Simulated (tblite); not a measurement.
# C5H14N2Si2: the cost of one run

Programs: tblite 0.8.0 and PySCF 2.14.0, with density-fitted response routines of our own. Each step states its level of theory. These are calculated values for one molecule in the gas phase, unless marked as measured. Atoms are numbered from 0 throughout.

## (1) The starting structure

23 atoms, charge 0, multiplicity 1; geometry from: force field or distance geometry start.

Bonds of the start (Å): C0–N1 1.45, N1–C2 1.46, N1–Si3 1.80, Si3–C4 1.84, C4–Si5 1.85, Si5–C6 1.85, C6–C7 1.47, C7–N8 1.16, C0–H9 1.12, C0–H10 1.10, C0–H11 1.11, C2–H12 1.11, C2–H13 1.12, C2–H14 1.12, Si3–H15 1.46, Si3–H16 1.49, C4–H17 1.11, C4–H18 1.11, Si5–H19 1.49, Si5–H20 1.47, C6–H21 1.13, C6–H22 1.12.

## (2) Optimising the geometry with GFN2-xTB

The job: settings as JSON, then the geometry in Å.

```
{"job": {"kind": "relax", "xc": "GFN2-xTB", "basis": "xTB"}, "charge": 0, "multiplicity": 1}
C     -2.287700    -0.861500    -0.962800
N     -2.205000     0.406700    -0.265800
C     -3.351000     0.445400     0.638000
Si    -0.656100     0.543600     0.634900
C      0.638700    -0.627900     0.042200
Si     1.926500     0.156600    -1.030200
C      3.419500     0.776600    -0.134200
C      4.468100    -0.243500    -0.039300
N      5.293000    -1.054100     0.037600
H     -3.331500    -1.121000    -1.259400
H     -1.872600    -1.686600    -0.360700
H     -1.695900    -0.738000    -1.895200
H     -3.083100     0.395000     1.712800
H     -4.001000    -0.448300     0.448200
H     -3.974300     1.357100     0.439500
H     -0.275400     1.954600     0.584500
H     -0.980500     0.125700     2.032100
H      1.081600    -1.136200     0.928600
H      0.149600    -1.415700    -0.566400
H      2.395200    -0.883700    -1.984200
H      1.359500     1.227700    -1.865600
H      3.190500     1.164800     0.905000
H      3.787100     1.689700    -0.670600
```

Command:

```console
$ OMP_NUM_THREADS=1 python probes_run.py task.json out
```

The driver reads the jobs from task.json and runs them one after another.

Q: Estimate the wall time and peak memory of this first job on 1 thread of Intel Xeon 6975P-C, shared host.

About 2 s, with a peak of 0.18 GiB.
